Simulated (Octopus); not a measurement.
# AlNH2ClF (SMILES [NH2][Al]([F])[Cl]), step by step, part 2 of 4

Octopus 16.4.

## Step 3: Energy and gradient at PBE (scalar, in the pseudopotentials, pseudodojo_lda potentials, box margin 4 angstrom, extra states 0, grid spacing 0.170025 angstrom, mix field default) (run 2)

The input, geometry.xyz:

```xyz
6

N     -0.119317     0.993250    -0.018117
Al     0.145483    -0.728450     0.099983
F      1.034783    -1.334850     1.338783
Cl    -0.648117    -2.038750    -1.305917
H      0.239283     1.672150     0.632483
H     -0.652117     1.436650    -0.747217
```

Command:

```console
OMP_NUM_THREADS=1 octopus > gs.log
```

Output:

```text
Version                : 16.4
************************** Calculation Mode **************************
Input: [CalculationMode = gs]
Input: [SpinComponents = unpolarized]
******************************* Space ********************************
Octopus will run in 3 dimension(s).
Octopus will treat the system as periodic in 0 dimension(s).
Input: [AllElectronType = no]
Input: [PseudopotentialSet = pseudodojo_lda]
Reading Coordinates from geometry.xyz
****************************** Species *******************************
  Species 'N'
    type             : pseudopotential
    file format      : UPF2
    valence charge   : 5.0
    atomic number    :   7
    form on file     : kleinman-bylander
    lmax             : 1
    llocal           : -1
    projectors per l : 2
    total projectors : 4
    application form : kleinman-bylander
    orbitals         :  4
    bound orbitals   :  4
  Species 'Al'
    type             : pseudopotential
    file format      : UPF2
    valence charge   : 3.0
    atomic number    :  13
    form on file     : kleinman-bylander
    lmax             : 2
    llocal           : -1
    projectors per l : 2
    total projectors : 6
    application form : kleinman-bylander
    orbitals         :  4
    bound orbitals   :  4
  Species 'F'
    type             : pseudopotential
    file format      : UPF2
    valence charge   : 7.0
    atomic number    :   9
    form on file     : kleinman-bylander
    lmax             : 2
    llocal           : -1
    projectors per l : 2
    total projectors : 6
    application form : kleinman-bylander
    orbitals         :  4
    bound orbitals   :  4
  Species 'Cl'
    type             : pseudopotential
    file format      : UPF2
    valence charge   : 7.0
    atomic number    :  17
    form on file     : kleinman-bylander
    lmax             : 2
    llocal           : -1
    projectors per l : 2
    total projectors : 6
    application form : kleinman-bylander
    orbitals         :  4
    bound orbitals   :  4
  Species 'H'
    type             : pseudopotential
    file format      : UPF2
    valence charge   : 1.0
    atomic number    :   1
    form on file     : kleinman-bylander
    lmax             : 1
    llocal           : -1
    projectors per l : 2
    total projectors : 4
    application form : kleinman-bylander
    orbitals         :  1
    bound orbitals   :  1
***************************** Symmetries *****************************
Symmetry elements :
Symmetry group    : C1
Input: [CurvMethod = curv_affine]
Input: [DerivativesStencil = stencil_star]
Input: [SmearingFunction = semiconducting]
Input: [SymmetrizeDensity = no]
******************************* States *******************************
Total electronic charge  =       24.000
Number of states         =       12
States block-size        =        4
************************** Parallelization ***************************
Info: Octopus will run in *serial*
******************************** Grid ********************************
Simulation Box:
  Type = minimum
  Radius  [A] =   4.000
Main mesh:
  Spacing [A] = ( 0.170, 0.170, 0.170)    volume/point [A^3] =      0.00492
  # inner mesh =     123414
  # total mesh =     171326
  Grid Cutoff [eV] =  1300.765254    Grid Cutoff [Ry] =    95.604491
Input: [StatesPack = yes]
** Warning:
**   Unknown XC functional for species 'F'
** Warning:
**   The XCFunctional that you selected does not match the one used
**   to generate the pseudopotentials.
Input: [StatesOrthogonalization = cholesky_serial]
**************************** Theory Level ****************************
Input: [TheoryLevel = kohn_sham]
Exchange-correlation:
  Exchange
    Perdew, Burke & Ernzerhof (GGA)
  Correlation
    Perdew, Burke & Ernzerhof (GGA)
****************************** Hartree *******************************
Input: [DressedOrbitals = no]
The chosen Poisson solver is 'interpolating scaling functions'
Input: [FilterPotentials = filter_TS]
Info: Pseudopotential for N
  Radii for localized parts:
    local part     =  1.2 A
    non-local part =  1.1 A
    orbitals       =  4.2 A
Info: Pseudopotential for Al
  Radii for localized parts:
    local part     =  1.0 A
    non-local part =  1.4 A
    orbitals       =  6.7 A
Info: Pseudopotential for F
  Radii for localized parts:
    local part     =  1.2 A
    non-local part =  1.3 A
    orbitals       =  3.5 A
Info: Pseudopotential for Cl
  Radii for localized parts:
    local part     =  1.2 A
    non-local part =  1.3 A
    orbitals       =  4.2 A
Info: Pseudopotential for H
  Radii for localized parts:
    local part     =  1.0 A
    non-local part =  0.8 A
    orbitals       =  4.6 A
Input: [RelativisticCorrection = non_relativistic]
Input: [DFTULevel = dft_u_none]
Input: [MagneticConstrain = 0]
****************** Approximate memory requirements *******************
Mesh
  global  :       1.3 MiB
  local   :       5.2 MiB
  total   :       6.5 MiB
States
  real    :      15.7 MiB (par_kpoints + par_states + par_domains)
  complex :      31.4 MiB (par_kpoints + par_states + par_domains)
Info: Generating external potential
      done.
Input: [InteractionTiming = timing_exact]
Info: Octopus initialization completed.
Info: Starting calculation mode.
Info: Allocating ground state wave-functions
      Block       1 contains       4 states:       1 -       4
      Block       2 contains       4 states:       5 -       8
      Block       3 contains       4 states:       9 -      12
Info: Ground-state allocation done.
**************************** Eigensolver *****************************
Input: [Eigensolver = cg]
Input: [Preconditioner = pre_filter]
Input: [PreconditionerFilterFactor = 0.5000]
Input: [SubspaceDiagonalization = standard]
Input: [MixField = potential] (what to mix during SCF cycles)
Input: [MixingScheme = broyden]
Info: Mixing uses    4 steps and restarts after   20 steps.
Input: [LCAOStart = lcao_states]
Input: [LCAOScaleFactor = 1.000]
Input: [LCAOMaximumOrbitalRadius = 10.58 A]
Info: Double-precision storage for     6 extra orbitals will be allocated.
Info: Unnormalized total charge =     23.994353
Info: Renormalized total charge =     24.000000
Info: Setting up Hamiltonian.
Info: Performing initial LCAO calculation with     18 orbitals.
Info: Getting Hamiltonian matrix elements.
Eigenvalues [eV]
 #st  Spin   Eigenvalue      Occupation
   1   --   -32.815579       2.000000
   2   --   -25.705785       2.000000
   3   --   -22.165242       2.000000
   4   --   -16.384206       2.000000
   5   --   -15.514673       2.000000
   6   --   -14.815751       2.000000
   7   --   -13.921323       2.000000
   8   --   -13.893211       2.000000
   9   --   -11.745224       2.000000
  10   --   -11.053692       2.000000
  11   --    -9.668152       2.000000
  12   --    -9.643040       2.000000
Info: Ground-state restart information will be written to 'restart/gs'.
Info: SCF using real wavefunctions.
Info: Starting SCF iteration.
*********************** SCF CYCLE ITER #    1 ************************
 etot  = -1.68949989E+03 abs_ev   =  7.47E+00 rel_ev   =  1.86E-02
 ediff =        6.21E+01 abs_dens =  4.71E+00 rel_dens =  1.96E-01
Converged eigenvectors: 0
#  State  Eigenvalue [eV]  Occupation    Error
      1      -32.889339    2.000000   ( 2.5E-02)
      2      -26.431728    2.000000   ( 9.1E-02)
      3      -22.258315    2.000000   ( 2.5E-02)
      4      -17.343318    2.000000   ( 1.1E-01)
      5      -16.056179    2.000000   ( 6.7E-02)
      6      -15.117053    2.000000   ( 5.1E-02)
      7      -14.053538    2.000000   ( 3.2E-02)
      8      -14.038357    2.000000   ( 3.6E-02)
      9      -11.929933    2.000000   ( 3.9E-02)
     10      -11.369306    2.000000   ( 4.2E-02)
     11       -9.801330    2.000000   ( 2.6E-02)
     12       -9.772958    2.000000   ( 2.6E-02)
                                                                     ^
*********************** SCF CYCLE ITER #    2 ************************
 etot  = -1.57622851E+03 abs_ev   =  5.61E+01 rel_ev   =  1.62E-01
 ediff =        4.16E+00 abs_dens =  1.62E+00 rel_dens =  6.73E-02
Converged eigenvectors: 0
#  State  Eigenvalue [eV]  Occupation    Error
      1      -29.878234    2.000000   ( 1.5E-02)
      2      -22.745652    2.000000   ( 2.5E-02)
      3      -21.446279    2.000000   ( 5.8E-03)
      4      -14.116971    2.000000   ( 2.2E-02)
      5      -13.194521    2.000000   ( 2.8E-02)
      6      -12.081957    2.000000   ( 2.4E-02)
      7      -11.316534    2.000000   ( 2.4E-02)
      8      -11.299053    2.000000   ( 2.3E-02)
      9      -10.493076    2.000000   ( 1.0E-02)
     10       -9.172772    2.000000   ( 1.4E-02)
     11       -9.024875    2.000000   ( 6.2E-03)
     12       -8.247298    2.000000   ( 4.1E-02)
                                                                     ^
[eigenvalue tables of the cycles between left out]
*********************** SCF CYCLE ITER #    3 ************************
 etot  = -1.49216239E+03 abs_ev   =  3.63E+01 rel_ev   =  1.17E-01
 ediff =        3.09E+00 abs_dens =  1.24E+00 rel_dens =  5.15E-02
*********************** SCF CYCLE ITER #    4 ************************
 etot  = -1.51260066E+03 abs_ev   =  7.68E+00 rel_ev   =  2.42E-02
 ediff =        7.51E-01 abs_dens =  3.82E-01 rel_dens =  1.59E-02
*********************** SCF CYCLE ITER #    5 ************************
 etot  = -1.50475254E+03 abs_ev   =  6.32E+00 rel_ev   =  2.03E-02
 ediff =        2.88E-01 abs_dens =  8.54E-02 rel_dens =  3.56E-03
*********************** SCF CYCLE ITER #    6 ************************
 etot  = -1.50349366E+03 abs_ev   =  2.11E-01 rel_ev   =  6.78E-04
 ediff =        4.63E-02 abs_dens =  4.53E-02 rel_dens =  1.89E-03
*********************** SCF CYCLE ITER #    7 ************************
 etot  = -1.50410036E+03 abs_ev   =  1.85E-01 rel_ev   =  5.96E-04
 ediff =        2.23E-02 abs_dens =  1.71E-02 rel_dens =  7.12E-04
*********************** SCF CYCLE ITER #    8 ************************
 etot  = -1.50418439E+03 abs_ev   =  7.68E-02 rel_ev   =  2.47E-04
 ediff =        3.09E-03 abs_dens =  1.26E-02 rel_dens =  5.27E-04
*********************** SCF CYCLE ITER #    9 ************************
 etot  = -1.50441087E+03 abs_ev   =  1.43E-01 rel_ev   =  4.61E-04
 ediff =        8.32E-03 abs_dens =  3.63E-03 rel_dens =  1.51E-04
*********************** SCF CYCLE ITER #   10 ************************
 etot  = -1.50436984E+03 abs_ev   =  1.11E-02 rel_ev   =  3.58E-05
 ediff =        1.51E-03 abs_dens =  1.27E-03 rel_dens =  5.29E-05
*********************** SCF CYCLE ITER #   11 ************************
 etot  = -1.50434677E+03 abs_ev   =  1.06E-02 rel_ev   =  3.41E-05
 ediff =        8.48E-04 abs_dens =  4.46E-04 rel_dens =  1.86E-05
*********************** SCF CYCLE ITER #   12 ************************
 etot  = -1.50435784E+03 abs_ev   =  6.14E-03 rel_ev   =  1.97E-05
 ediff =        4.07E-04 abs_dens =  1.44E-04 rel_dens =  6.01E-06
*********************** SCF CYCLE ITER #   13 ************************
 etot  = -1.50435630E+03 abs_ev   =  1.28E-03 rel_ev   =  4.12E-06
 ediff =        5.63E-05 abs_dens =  6.27E-05 rel_dens =  2.61E-06
*********************** SCF CYCLE ITER #   14 ************************
 etot  = -1.50435484E+03 abs_ev   =  8.13E-04 rel_ev   =  2.61E-06
 ediff =        5.38E-05 abs_dens =  2.13E-05 rel_dens =  8.87E-07
Converged eigenvectors: 0
#  State  Eigenvalue [eV]  Occupation    Error
      1      -28.188137    2.000000   ( 7.3E-07)
      2      -20.843300    2.000000   ( 1.6E-06)
      3      -20.332695    2.000000   ( 1.9E-06)
      4      -12.302768    2.000000   ( 4.0E-06)
      5      -11.651131    2.000000   ( 1.3E-06)
      6      -10.363773    2.000000   ( 1.4E-06)
      7       -9.904583    2.000000   ( 1.3E-06)
      8       -9.787280    2.000000   ( 3.4E-07)
      9       -9.221299    2.000000   ( 3.3E-06)
     10       -8.233761    2.000000   ( 5.4E-07)
     11       -8.037535    2.000000   ( 4.0E-07)
     12       -6.684487    2.000000   ( 2.0E-06)
                                                                     ^
*********************** SCF CYCLE ITER #   15 ************************
 etot  = -1.50435502E+03 abs_ev   =  8.80E-05 rel_ev   =  2.83E-07
 ediff =        6.80E-06 abs_dens =  4.39E-06 rel_dens =  1.83E-07
Converged eigenvectors: 0
#  State  Eigenvalue [eV]  Occupation    Error
      1      -28.188141    2.000000   ( 5.5E-07)
      2      -20.843309    2.000000   ( 2.3E-07)
      3      -20.332697    2.000000   ( 1.5E-07)
      4      -12.302777    2.000000   ( 7.5E-07)
      5      -11.651133    2.000000   ( 1.9E-07)
      6      -10.363776    2.000000   ( 1.4E-07)
      7       -9.904585    2.000000   ( 1.6E-07)
      8       -9.787282    2.000000   ( 1.6E-07)
      9       -9.221302    2.000000   ( 3.4E-07)
     10       -8.233761    2.000000   ( 9.2E-08)
     11       -8.037536    2.000000   ( 2.7E-07)
     12       -6.684495    2.000000   ( 5.4E-07)
                                                                     ^
Info: SCF converged in   15 iterations
** Warning:
**   Some of the states are not fully converged!
Info: Number of matrix-vector products:       2628
Octopus emitted 3 warnings.
```

Run time: 14 s. Hardware: 1 thread of Intel Xeon 6975P-C (Granite Rapids), shared host; peak memory 0.13 GiB.

Runs 3 to 8 aren't shown in full; the table further down has their settings and results.

(Part 2 of 4 ends here.)
